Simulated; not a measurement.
**C2H7OSi: atomisation energy in Python**

Wanted for C2H7OSi: an atomisation energy. SMILES: [CH2]CO[SiH3].

All numbers are computed with an electronic-structure code, driven from Python. Level of theory: MP2/aug-cc-pVDZ.

### 1 The structure

Bond lengths: C1–C2 1.519 Å, C2–O3 1.407 Å, O3–Si4 1.731 Å, C1–H5 1.111 Å, C1–H6 1.111 Å, C2–H7 1.114 Å, C2–H8 1.114 Å, Si4–H9 1.471 Å, Si4–H10 1.470 Å, Si4–H11 1.471 Å. Angles (14 of 16 angles, heavy atoms first): C1–C2–O3 109.1°, C2–O3–Si4 108.7°, C1–C2–H7 107.7°, C1–C2–H8 107.7°, O3–C2–H7 111.2°, O3–C2–H8 111.2°, C2–C1–H5 110.3°, C2–C1–H6 110.3°, O3–Si4–H9 109.9°, O3–Si4–H10 109.2°, O3–Si4–H11 109.9°, H7–C2–H8 109.9°, H5–C1–H6 109.6°, H9–Si4–H10 109.0°.

Input file c2h7osi.xyz:

```xyz
11

C     2.09990    0.37220    0.30330
C     0.76140   -0.27920    0.00030
O    -0.26110    0.67580    0.15360
Si   -1.78040   -0.07770   -0.19420
H     2.11860    0.74850    1.34820
H     2.28890    1.21140   -0.39930
H     0.80040   -0.66270   -1.04510
H     0.62930   -1.12770    0.71030
H    -2.01230   -1.19200    0.73810
H    -2.85820    0.91000   -0.03760
H    -1.78650   -0.57860   -1.57740
```

### 2 The code

The input, run_tae.py:

```python
"""Energy to split C2H7OSi into its atoms."""

from collections import Counter

import dft as az


def single_point(molecule, charge=0, unpaired=0):
    calc = molecule.calculation().basis(gaussian="aug-cc-pVDZ").correlation("MP2")
    if charge:
        calc = calc.charge(charge)
    if unpaired:
        calc = calc.spin("collinear", total=unpaired)
    report = calc.run(threads=1).report
    if report["published_state_doubts"]:
        print("  doubts:", report["published_state_doubts"])
    return report["free_energy_ev"]

system = az.Crystal.molecule_from_extxyz("c2h7osi.xyz")

# unpaired electrons of the ground-state atoms
unpaired = {"C": 2, "O": 2, "Si": 2, "H": 1}
counts = Counter(site.symbol for site in system.cartesian_sites)
atom_energy = {s: single_point(az.Crystal.molecule().atom(s, (0, 0, 0)), 0, unpaired[s]) for s in counts}
whole = single_point(system, 0, 1)
for s, e in atom_energy.items():
    print(f"{s:2s} x{counts[s]}  {e:14.5f} eV")
print(f"C2H7OSi: {whole:.5f} eV")
split = sum(counts[s] * e for s, e in atom_energy.items()) - whole
print(f"atomisation energy (no zero-point term): {split:.3f} eV, {split / sum(counts.values()):.3f} eV an atom")
```

### 3 Running it

The run is started by

```bash
$ python run_tae.py
```

Log:

```text
C  x2     -1026.99755 eV
O  x1     -2038.32238 eV
Si x1     -7861.30064 eV
H  x7       -13.58758 eV
C2H7OSi: -12086.12866 eV
atomisation energy (no zero-point term): 37.397 eV, 3.400 eV an atom
```

Wall time 8.4 s (1 thread of Arm Neoverse V2, shared host); peak memory 0.47 GiB.

Lines on the test bed's own set-up are left out of the output.

### 4 Run by run

The 5 runs, in the order started:

```
run   system  unpaired or total moment  energy (eV)  <S²>  iterations in all  CPU time (s)
  1        C                         2   -1026.9976  2.01                 33          0.05
  2        O                         2   -2038.3224  2.01                 30          0.05
  3       Si                         2   -7861.3006  2.01                 30          0.07
  4        H                         1     -13.5876  0.75                 10          0.01
  5  C2H7OSi                         1  -12086.1287  0.76                 12           7.8
```

Totals carry meaning only in balanced differences at one level of theory.

### 5 Summary of results

```
                         quantity      value
atomisation energy, no zero point  37.397 eV
                    runs compared          5
```

Zero-point motion and spin-orbit terms of the atoms are left out, and both would lower it. 37.397 eV from the electronic energies, without the zero-point term. Caveats:
- The geometry is a force-field or estimated start, not a minimum of this method, and the basis set is short of its limit. All parts are taken at fixed geometry, without zero-point energy.
- The species is open-shell (spin multiplicity 2).
- In double-zeta sets correlated atomisation energies come out some 10 to 15 % low.
- For Al to Cl the sets with a tight d function, cc-pV(X+d)Z, are usual.
